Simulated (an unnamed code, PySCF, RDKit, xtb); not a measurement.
**C2H7CuOS: ranking a sample of isomers**

Which of a sample of isomers of C2H7CuOS is the most stable in the gas at 298.15 K, and what are its properties? The sample is small against all isomers, and the most stable one of this formula need not be in it. One structure proposed beforehand is put among the starts (marked given), to see whether the search confirms or beats it.

The funnel: GFN2-xTB relaxations, single points with a density functional, relaxations at PBE0-D4/def2-SVP, harmonic vibrations (at GFN2-xTB), and a last energy at a higher level. All values are calculated.

1 further run of the same task is left out (it didn't finish).

## (1) Drawing up candidates

Isomers were drawn by moving bonds and hydrogen atoms under normal valences; this is a sample, not all of them. O–O, O–halogen and N–halogen bonds and N–N–N chains are not drawn. That gives 1 candidate.

| label | SMILES | spin |
| --- | --- | --- |
| c927 | C[S+](C)[Cu-][OH] | singlet |

Candidates are built by distance geometry, with a force field where one applies, in up to four conformers (letters a to d). 6 more come from a given structure, shaken or with two atoms exchanged.

## (2) Search with GFN2-xTB

All 8 starts are relaxed the same way. One of them, c020 (given structure shaken), in full:

Input file start.xyz:

```xyz
12
c020
C      0.248080     1.082660     1.501300
C     -0.670033     0.410361    -1.942225
Cu     1.163669    -2.076696    -0.096392
O      0.145439    -2.572631     0.297175
S      1.674273     0.109105    -0.512098
H     -0.374782     0.326015     1.661129
H      2.064119     0.558365     1.805241
H      0.932773     1.936014     1.452381
H     -1.034805     1.276282    -1.469600
H     -1.655853     0.599348    -1.105979
H     -0.781222     0.029003    -2.038202
H     -1.359259    -1.798792     1.009837
```

Run with:

```sh
$ xtb start.xyz --gfn 2 --opt
```

The program printed, shortened:

```text
* xtb version 6.7.1
[...]
          :  # basis functions                  39          :
[...]
          :  # electrons                        38          :
[...]
          :  Hamiltonian                  GFN2-xTB          :
[...]
          :  net charge                          0          :
          :  unpaired electrons                  0          :
[...]
   *** convergence criteria satisfied after 24 iterations ***
[...]
   *** GEOMETRY OPTIMIZATION CONVERGED AFTER 41 ITERATIONS ***
[...]
   *** convergence criteria satisfied after 3 iterations ***
[...]
         ::                     SUMMARY                     ::
         :::::::::::::::::::::::::::::::::::::::::::::::::::::
         :: total energy             -19.043361254164 Eh    ::
         :: gradient norm              0.000759908000 Eh/a0 ::
         :: HOMO-LUMO gap              2.445576823921 eV    ::
         ::.................................................::
         :: SCC energy               -19.187587280244 Eh    ::
         :: -> isotropic ES            0.068426312098 Eh    ::
         :: -> anisotropic ES         -0.001067086530 Eh    ::
         :: -> anisotropic XC          0.006342839960 Eh    ::
         :: -> dispersion             -0.007026486987 Eh    ::
         :: repulsion energy           0.144226026079 Eh    ::
         :: add. restraining           0.000000000000 Eh    ::
         :: total charge              -0.000000000000 e     ::
         :::::::::::::::::::::::::::::::::::::::::::::::::::::
[...]
        19        2.0000           -0.3255173              -8.8578 (HOMO)
        20                         -0.2356440              -6.4122 (LUMO)
[...]
     #   Z          covCN         q      C6AA      α(0)
     1   6          3.744    -0.073    21.969     6.686
     2   6          3.744    -0.073    21.977     6.688
     3  29          1.637     0.218   145.856    27.500
     4   8          1.568    -0.660    26.715     6.974
     5  16          2.811    -0.075   144.169    20.209
     6   1          0.925     0.068     2.113     2.273
     7   1          0.925     0.078     2.005     2.214
     8   1          0.925     0.069     2.091     2.262
     9   1          0.925     0.070     2.086     2.258
    10   1          0.925     0.067     2.117     2.275
    11   1          0.925     0.077     2.007     2.216
    12   1          0.807     0.235     0.955     1.535
[...]
     #   Z sym  total        # sym  WBO       # sym  WBO       # sym  WBO
 ---------------------------------------------------------------------------
     1   6      3.972 --     5      0.988     8      0.981     6      0.980
                             7      0.977
     2   6      3.972 --     5      0.989     9      0.981    10      0.981
                            11      0.977
     3  29      1.479 --     4      0.902     5      0.502
     4   8      1.853 --    12      0.923     3      0.902
     5  16      2.563 --     2      0.989     1      0.988     3      0.502
     6   1      0.995 --     1      0.980
     7   1      0.994 --     1      0.977
     8   1      0.995 --     1      0.981
     9   1      0.995 --     2      0.981
    10   1      0.995 --     2      0.981
    11   1      0.994 --     2      0.977
[...]
molecular dipole:
                 x           y           z       tot (Debye)
 q only:       -0.394       2.570      -0.271
   full:       -0.643       2.752      -0.184       7.199
molecular quadrupole (traceless):
[...]
          | TOTAL ENERGY              -19.043361254164 Eh   |
          | GRADIENT NORM               0.000759908000 Eh/α |
          | HOMO-LUMO GAP               2.445576823921 eV   |
           -------------------------------------------------
[...]
```

Hardware: 2 threads of Arm Neoverse V2, shared host.

## (3) Distinct minima at GFN2-xTB

8 of the 8 relaxations converged; the search merged 4 into others by its test of bonds and energy. 4 distinct structures remain:

| label | start | SMILES after | spin | energy (kcal/mol) | note |
| --- | --- | --- | --- | --- | --- |
| c303 | altered | [CH3][S]([CH3])[Cu][OH] ‡ | singlet | 0.0 |  |
| c630 | altered | [CH2][S][CH3].[OH][CuH] ‡ | triplet | 42.1 | loosely bound |
| c290 | altered | [CH3][S][CH][Cu][OH].[H][H] ‡ | triplet | 88.8 | fell apart |
| c542 | altered | [CH3][C]([SH3])[Cu][OH] ‡ | singlet | 114.1 |  |

‡ marks the bonded skeleton alone, with all bonds drawn single: no Lewis structure was assigned that passes a check against the bond lengths.

GFN2-xTB has no spin polarisation, so it can't rank spin states and is rough for open shells.

## (4) Second filter: single points

A choice of the minima (the low ones first, few conformers of a pattern, up to a cap) and the lowest that fell apart get a single point at r2SCAN-D4/def2-SVP on the tight-binding geometry, and one at HF/STO-3G for comparison. Some singlets are also tried as triplets at the same geometry (label ending in t). The first, c303:

Input file input.yaml:

```yaml
crystal:
  periodic: [false, false, false]
  atoms:
    - symbol: C
      position_ang: [0.726325, 1.150531, 1.180322]
    - symbol: C
      position_ang: [-0.436620, 0.828155, -1.306558]
    - symbol: Cu
      position_ang: [0.276161, -1.795594, 0.246491]
    - symbol: O
      position_ang: [-0.126437, -3.400800, 0.727853]
    - symbol: S
      position_ang: [0.944853, 0.145195, -0.327739]
    - symbol: H
      position_ang: [-0.275061, 1.018901, 1.576391]
    - symbol: H
      position_ang: [1.460891, 0.806257, 1.900919]
    - symbol: H
      position_ang: [0.909698, 2.191918, 0.929477]
    - symbol: H
      position_ang: [-0.230794, 1.876143, -1.507799]
    - symbol: H
      position_ang: [-1.370673, 0.715041, -0.766100]
    - symbol: H
      position_ang: [-0.473699, 0.271522, -2.236948]
    - symbol: H
      position_ang: [-1.062682, -3.537646, 0.859341]
basis:
  gaussian:
    orbitals: def2-SVP
hamiltonian:
  xc: r2scan
  dispersion: d4
output: {orbitals: {seedname: orbitals}}
scf:
  lower_state_search: "off"
```

Run with:

```sh
$ dft run input.yaml --threads 2 --pin off --max-ram 6090MiB --events-out events.jsonl --progress --plain --runs-dir runs
```

The program printed, shortened:

```text
Warning: RAYON_NUM_THREADS=2 ignored (pool sized by the plan → 2); use --threads N
Functional definition: r2SCAN
  name "r2SCAN"
[...]
1454 factors; their error is unknown
[...]
mean field -59695.61419971 eV, -2193.7733586987 hartree, gradient 7.8e-6 eV, S^2 0.000000; 0 other end points of the search recorded, 0 dependent functions left out
reference -59695.61422102 eV, -2193.7733594820 hartree; 36, 36 occupied and 90, 90 virtual orbitals, 1454 factors
Total energy: -59695.68048578 eV, -2193.7757946669 hartree
Checks for a lower state left out: stability, starts, cluster_reference, orbital_swaps, neighbouring_geometries, increment
```

It took 3.6 s on 2 threads of Arm Neoverse V2, shared host; peak memory 0.16 GiB.

Relative energies in kcal/mol, each column from its lowest structure that stays in one piece:

| label | SMILES | spin | GFN2-xTB | HF/STO-3G | r2SCAN-D4/def2-SVP |
| --- | --- | --- | --- | --- | --- |
| c303 | [CH3][S]([CH3])[Cu][OH] ‡ | singlet | 0.0 | 185.1 | 0.0 |
| c630 | [CH2][S][CH3].[OH][CuH] ‡ | triplet | 42.1 | 0.0 | 70.2 |
| c290 | [CH3][S][CH][Cu][OH].[H][H] ‡ | triplet | 88.8 | 53.8 | 83.8 |
| c303t | [CH3][S]([CH3])[Cu][OH] ‡ | triplet | – | – | 94.4 |
| c542 | [CH3][C]([SH3])[Cu][OH] ‡ | singlet | 114.1 | 316.6 | 128.8 |
| c542t | [CH3][C]([SH3])[Cu][OH] ‡ | triplet | – | – | 144.8 |

‡ marks the bonded skeleton alone, with all bonds drawn single: no Lewis structure was assigned that passes a check against the bond lengths.

## (5) Third filter: density-functional geometries

3 candidates are relaxed at PBE0-D4/def2-SVP (chosen among the lowest in one piece, with other spins of them). The first, c303:

Input file input.yaml:

```yaml
crystal:
  periodic: [false, false, false]
  atoms:
    - {symbol: C, position_ang: [0.726325, 1.150531, 1.180322]}
    - {symbol: C, position_ang: [-0.436620, 0.828155, -1.306558]}
    - {symbol: Cu, position_ang: [0.276161, -1.795594, 0.246491]}
    - {symbol: O, position_ang: [-0.126437, -3.400800, 0.727853]}
    - {symbol: S, position_ang: [0.944853, 0.145195, -0.327739]}
    - {symbol: H, position_ang: [-0.275061, 1.018901, 1.576391]}
    - {symbol: H, position_ang: [1.460891, 0.806257, 1.900919]}
    - {symbol: H, position_ang: [0.909698, 2.191918, 0.929477]}
    - {symbol: H, position_ang: [-0.230794, 1.876143, -1.507799]}
    - {symbol: H, position_ang: [-1.370673, 0.715041, -0.766100]}
    - {symbol: H, position_ang: [-0.473699, 0.271522, -2.236948]}
    - {symbol: H, position_ang: [-1.062682, -3.537646, 0.859341]}
basis:
  gaussian:
    orbitals: def2-SVP
hamiltonian:
  xc: pbe0
  dispersion: d4
scf:
  lower_state_search: off
relax:
  f_tol: 0.006
```

Run with:

```sh
$ dft run input.yaml --threads 2 --pin off --max-ram 6090MiB --events-out events.jsonl --progress --plain --runs-dir runs
```

The program printed, shortened:

```text
Warning: RAYON_NUM_THREADS=2 ignored (pool sized by the plan → 2); use --threads N
[...]
Functional definition: PBE0
  name "PBE0"
[...]
1411 factors; integrals over basis functions are off by at most 3.2e-4 eV
[...]
mean field -59683.60483486 eV, -2193.3320226808 hartree, gradient 2.6e-6 eV, S^2 0.000000; 0 other end points of the search recorded, 0 dependent functions left out
[...]
reference -59683.60488180 eV, -2193.3320244058 hartree; 36, 36 occupied and 90, 90 virtual orbitals, 1411 factors
relax step   1: F+E_penalty+E_count = -59683.83295572 eV  Δ(F+E_penalty+E_count) = +0.000e0 eV  max|allowed force component| = 1.085e0 eV/Å  Δτ_max = 0.0000 Å  (19 SCF iters, accepted)
[...]
relax step   7: F+E_penalty+E_count = -59683.90694759 eV  Δ(F+E_penalty+E_count) = -6.441e-5 eV  max|allowed force component| = 3.167e-3 eV/Å  Δτ_max = 0.0091 Å  (16 SCF iters, accepted)
[...]
Atom 3 at    -0.155484    -3.506621     0.622927 Å, force     0.000280    -0.000208     0.000044 eV/Å
Atom 4 at     0.916632     0.179942    -0.320095 Å, force    -0.000070    -0.001963     0.000734 eV/Å
Atom 5 at    -0.283143     1.036126     1.611488 Å, force    -0.000256    -0.000266     0.000075 eV/Å
Atom 6 at     1.465063     0.784177     1.906160 Å, force     0.000144    -0.000696    -0.000629 eV/Å
Atom 7 at     0.925799     2.217717     0.974234 Å, force     0.000005     0.000572     0.000089 eV/Å
Atom 8 at    -0.233014     1.907899    -1.553037 Å, force    -0.000198     0.000484    -0.000272 eV/Å
Atom 9 at    -1.395627     0.738690    -0.814764 Å, force    -0.000193    -0.000308     0.000130 eV/Å
Atom 10 at    -0.444794     0.273601    -2.259133 Å, force     0.000635    -0.000568     0.000526 eV/Å
Atom 11 at    -1.028936    -3.539258     1.026753 Å, force    -0.000380    -0.000201     0.000241 eV/Å
Dipole moment:    -0.194046     1.471290    -0.091370 e Å
Checks for a lower state left out: stability, starts, cluster_reference, orbital_swaps, neighbouring_geometries, increment
```

Wall time 24 s (2 threads of Arm Neoverse V2, shared host); peak memory 0.28 GiB.

Energy change by step (eV): 0.0000, -0.0544, -0.0592, -0.0709, -0.0737, -0.0739, -0.0740, -0.0740.

After the run. Bond lengths: Cu3–O4 1.778 Å, C1–S5 1.809 Å, C2–S5 1.809 Å, Cu3–S5 2.177 Å, C1–H6 1.098 Å, C1–H7 1.098 Å, C1–H8 1.100 Å, C2–H9 1.100 Å, C2–H10 1.098 Å, C2–H11 1.098 Å, O4–H12 0.963 Å. Some angles: O4–Cu3–S5 177.0°, C1–S5–C2 100.6°, C1–S5–Cu3 105.2°, C2–S5–Cu3 105.2°, Cu3–O4–H12 110.5°, S5–C1–H6 111.0°, S5–C1–H7 106.8°, S5–C1–H8 109.8°, S5–C2–H9 109.8°, S5–C2–H10 111.0°.

## (6) The relaxed candidates

| label | spin | r2SCAN-D4/def2-SVP (kcal/mol) | PBE0-D4/def2-SVP, relaxed (kcal/mol) | time | note |
| --- | --- | --- | --- | --- | --- |
| c303 | singlet | 0.0 | 0.0 | 24 s |  |
| c303t | triplet | 94.4 | 51.6 | 5 min |  |
| c630 | triplet | 70.2 | 67.9 | 2.3 min | rearranged to [CH3][S][CH2][CuH][OH] ‡ |

‡ marks the bonded skeleton alone, with all bonds drawn single: no Lewis structure was assigned that passes a check against the bond lengths.

c303: Bond lengths: Cu3–O4 1.778 Å, C1–S5 1.809 Å, C2–S5 1.809 Å, Cu3–S5 2.177 Å, C1–H6 1.098 Å, C1–H7 1.098 Å, C1–H8 1.100 Å, C2–H9 1.100 Å, C2–H10 1.098 Å, C2–H11 1.098 Å, O4–H12 0.963 Å. Some angles: O4–Cu3–S5 177.0°, C1–S5–C2 100.6°, C1–S5–Cu3 105.2°, C2–S5–Cu3 105.2°, Cu3–O4–H12 110.5°, S5–C1–H6 111.0°, S5–C1–H7 106.8°, S5–C1–H8 109.8°, S5–C2–H9 109.8°, S5–C2–H10 111.0°.

c303t: Bond lengths: Cu3–O4 1.844 Å, C1–S5 1.805 Å, C2–S5 1.805 Å, Cu3–S5 2.468 Å, C1–H6 1.101 Å, C1–H7 1.099 Å, C1–H8 1.099 Å, C2–H9 1.099 Å, C2–H10 1.101 Å, C2–H11 1.099 Å, O4–H12 0.966 Å. Some angles: O4–Cu3–S5 85.8°, C1–S5–C2 100.2°, C1–S5–Cu3 96.3°, C2–S5–Cu3 96.3°, Cu3–O4–H12 108.1°, S5–C1–H6 107.5°, S5–C1–H7 107.1°, S5–C1–H8 109.8°, S5–C2–H9 109.8°, S5–C2–H10 107.5°.

c630: Bond lengths: C2–Cu3 2.139 Å, Cu3–O4 1.831 Å, C1–S5 1.799 Å, C2–S5 1.718 Å, C1–H6 1.111 Å, C1–H7 1.098 Å, C1–H8 1.100 Å, C2–H9 1.099 Å, Cu3–H10 1.531 Å, C2–H11 1.097 Å, O4–H12 0.964 Å. Some angles: C2–Cu3–O4 104.4°, Cu3–C2–S5 102.9°, C1–S5–C2 102.5°, C2–Cu3–H10 148.8°, O4–Cu3–H10 106.5°, Cu3–C2–H9 97.6°, Cu3–C2–H11 107.7°, S5–C2–H9 117.1°, S5–C2–H11 112.8°, Cu3–O4–H12 112.1°.

## (7) Harmonic analysis of the finalists

The lowest few go on as finalists. In this search the thermal terms come from GFN2-xTB at its own nearest minimum. The first, c303:

Input file start.xyz:

```xyz
12
c303
C      0.723171     1.158505     1.188599
C     -0.429379     0.850355    -1.325034
Cu     0.281675    -1.831511     0.217551
O     -0.155484    -3.506621     0.622927
S      0.916632     0.179942    -0.320095
H     -0.283143     1.036126     1.611488
H      1.465063     0.784177     1.906160
H      0.925799     2.217717     0.974234
H     -0.233014     1.907899    -1.553037
H     -1.395627     0.738690    -0.814764
H     -0.444794     0.273601    -2.259133
H     -1.028936    -3.539258     1.026753
```

Run with:

```sh
$ xtb start.xyz --gfn 2 --ohess tight
```

The program printed, shortened:

```text
* xtb version 6.7.1
[...]
          :  # basis functions                  39          :
[...]
          :  # electrons                        38          :
[...]
          :  Hamiltonian                  GFN2-xTB          :
[...]
          :  net charge                          0          :
          :  unpaired electrons                  0          :
[...]
   *** convergence criteria satisfied after 13 iterations ***
[...]
   *** GEOMETRY OPTIMIZATION CONVERGED AFTER 8 ITERATIONS ***
[...]
   *** convergence criteria satisfied after 3 iterations ***
[...]
         ::                     SUMMARY                     ::
         :::::::::::::::::::::::::::::::::::::::::::::::::::::
         :: total energy             -19.043363370492 Eh    ::
         :: gradient norm              0.000206028760 Eh/a0 ::
         :: HOMO-LUMO gap              2.450468536517 eV    ::
         ::.................................................::
         :: SCC energy               -19.187743001505 Eh    ::
         :: -> isotropic ES            0.068388449201 Eh    ::
         :: -> anisotropic ES         -0.001069811509 Eh    ::
         :: -> anisotropic XC          0.006314924257 Eh    ::
         :: -> dispersion             -0.007024747876 Eh    ::
         :: repulsion energy           0.144379631013 Eh    ::
         :: add. restraining           0.000000000000 Eh    ::
         :: total charge               0.000000000000 e     ::
         :::::::::::::::::::::::::::::::::::::::::::::::::::::
[...]
        19        2.0000           -0.3256047              -8.8602 (HOMO)
        20                         -0.2355518              -6.4097 (LUMO)
[...]
molecular dipole:
                 x           y           z       tot (Debye)
 q only:       -0.299       2.596      -0.183
   full:       -0.543       2.787      -0.095       7.220
molecular quadrupole (traceless):
[...]
          | TOTAL ENERGY              -19.043363370493 Eh   |
          | TOTAL ENTHALPY            -18.946011815432 Eh   |
          | TOTAL FREE ENERGY         -18.991347536806 Eh   |
          | GRADIENT NORM               0.000206045595 Eh/α |
[...]
```

Hardware: 2 threads of Arm Neoverse V2, shared host.

## (8) Thermal terms of the finalists

As xtb prints them, at 298.15 K, with its own treatment of low modes:

| label | SMILES | spin | lowest mode (cm⁻¹) | zero-point (kcal/mol) | G − E (kcal/mol) |
| --- | --- | --- | --- | --- | --- |
| c303 | [CH3][S]([CH3])[Cu][OH] ‡ | singlet | 20i | 54.6 | 32.6 |
| c630 | [CH3][S][CH2][CuH][OH] ‡ | triplet | 61 | 50.7 | 29.8 |

‡ marks the bonded skeleton alone, with all bonds drawn single: no Lewis structure was assigned that passes a check against the bond lengths.

c303 keeps an imaginary mode, a small one that points to a nearly free motion; the harmonic terms are rough for it.

## (9) Energies at the top level


c303, CCSD(T)/def2-SVP:

Input file input.yaml:

```yaml
crystal:
  periodic: [false, false, false]
  atoms:
    - {symbol: C, position_ang: [0.723171, 1.158505, 1.188599]}
    - {symbol: C, position_ang: [-0.429379, 0.850355, -1.325034]}
    - {symbol: Cu, position_ang: [0.281675, -1.831511, 0.217551]}
    - {symbol: O, position_ang: [-0.155484, -3.506621, 0.622927]}
    - {symbol: S, position_ang: [0.916632, 0.179942, -0.320095]}
    - {symbol: H, position_ang: [-0.283143, 1.036126, 1.611488]}
    - {symbol: H, position_ang: [1.465063, 0.784177, 1.906160]}
    - {symbol: H, position_ang: [0.925799, 2.217717, 0.974234]}
    - {symbol: H, position_ang: [-0.233014, 1.907899, -1.553037]}
    - {symbol: H, position_ang: [-1.395627, 0.738690, -0.814764]}
    - {symbol: H, position_ang: [-0.444794, 0.273601, -2.259133]}
    - {symbol: H, position_ang: [-1.028936, -3.539258, 1.026753]}
basis:
  gaussian: {orbitals: def2-SVP}
total_charge: 0
correlation: {method: ccsd_t, frozen_orbitals: {O: 1, H: 0, S: 5, C: 1, Cu: 5}}
```

Run with:

```sh
$ dft run input.yaml --threads 2 --pin off --max-ram 6090MiB --events-out events.jsonl --progress --plain --runs-dir runs
```

The program printed, shortened:

```text
Warning: RAYON_NUM_THREADS=2 ignored (pool sized by the plan → 2); use --threads N
Functional definition: HF
  name "HF"
[...]
1292 factors; integrals over basis functions are off by at most 1.4e-3 eV
[...]
mean field -59610.75053780 eV, -2190.6546766464 hartree, gradient 2.5e-6 eV, S^2 0.000000; 0 other end points of the search recorded, 0 dependent functions left out
13 core orbitals not correlated: weight in the atoms' cores, before any rotation towards them, 1.000 or more for the frozen orbitals, at most 0.000 for the correlated occupied ones
reference -59610.75053780 eV, -2190.6546766464 hartree; 23, 23 occupied and 90, 90 virtual orbitals, 1292 factors
second order -28.27633757 eV of doubles, -0.00000000 eV of singles
cycle   1  -26.73860354 eV  change     1.5e0 eV  update   2.3e-1
[...]
cycle  14  -28.26225266 eV  change   -4.1e-5 eV  update   1.5e-5
perturbative correction -0.99264718 eV, -0.0364791109 hartree
Total energy: -59640.00543764 eV, -2191.7297743857 hartree
```

Run time: 35 s. Hardware: 2 threads of Arm Neoverse V2, shared host; peak memory 0.86 GiB.

## (10) c303 at MP2/def2-TZVPP

input.yaml: that of step 9 with these lines changed.

```diff
@@ -16,4 +16,3 @@
 basis:
-  gaussian: {orbitals: def2-SVP}
-total_charge: 0
-correlation: {method: ccsd_t, frozen_orbitals: {O: 1, H: 0, S: 5, C: 1, Cu: 5}}
+  gaussian: {orbitals: def2-TZVPP}
+correlation: {method: mp2, frozen_orbitals: {O: 1, H: 0, S: 5, C: 1, Cu: 5}}
```

Run with:

```sh
$ dft run input.yaml --threads 2 --pin off --max-ram 6090MiB --events-out events.jsonl --progress --plain --runs-dir runs
```

The program printed:

```text
Warning: RAYON_NUM_THREADS=2 ignored (pool sized by the plan → 2); use --threads N
Functional definition: HF
  name "HF"
  exchange = exact_x
  correlation = 0
1807 factors; integrals over basis functions are off by at most 1.1e-3 eV
mean field evaluation 1: about -59616.6848 eV, gradient 7.9e1 eV
mean field evaluation 2: about -59616.9532 eV, gradient 7.9e1 eV
mean field evaluation 4: about -59625.6478 eV, gradient 1.5e1 eV
mean field evaluation 8: about -59626.0805 eV, gradient 1.1e0 eV
mean field evaluation 16: about -59626.0881 eV, gradient 2.9e-6 eV
mean field -59626.08812128 eV, -2191.2183224430 hartree, gradient 2.9e-6 eV, S^2 0.000000; 0 other end points of the search recorded, 0 dependent functions left out
13 core orbitals not correlated: weight in the atoms' cores, before any rotation towards them, 1.000 or more for the frozen orbitals, at most 0.000 for the correlated occupied ones
reference -59626.08812128 eV, -2191.2183224430 hartree; 23, 23 occupied and 261, 261 virtual orbitals, 1807 factors
second order -46.03388283 eV of doubles, -0.00000000 eV of singles
Total energy: -59672.12200411 eV, -2192.9100364341 hartree
```

Run time: 9.9 s. Hardware: 2 threads of Arm Neoverse V2, shared host; peak memory 0.86 GiB.

(Part 1 of 2 ends here.)
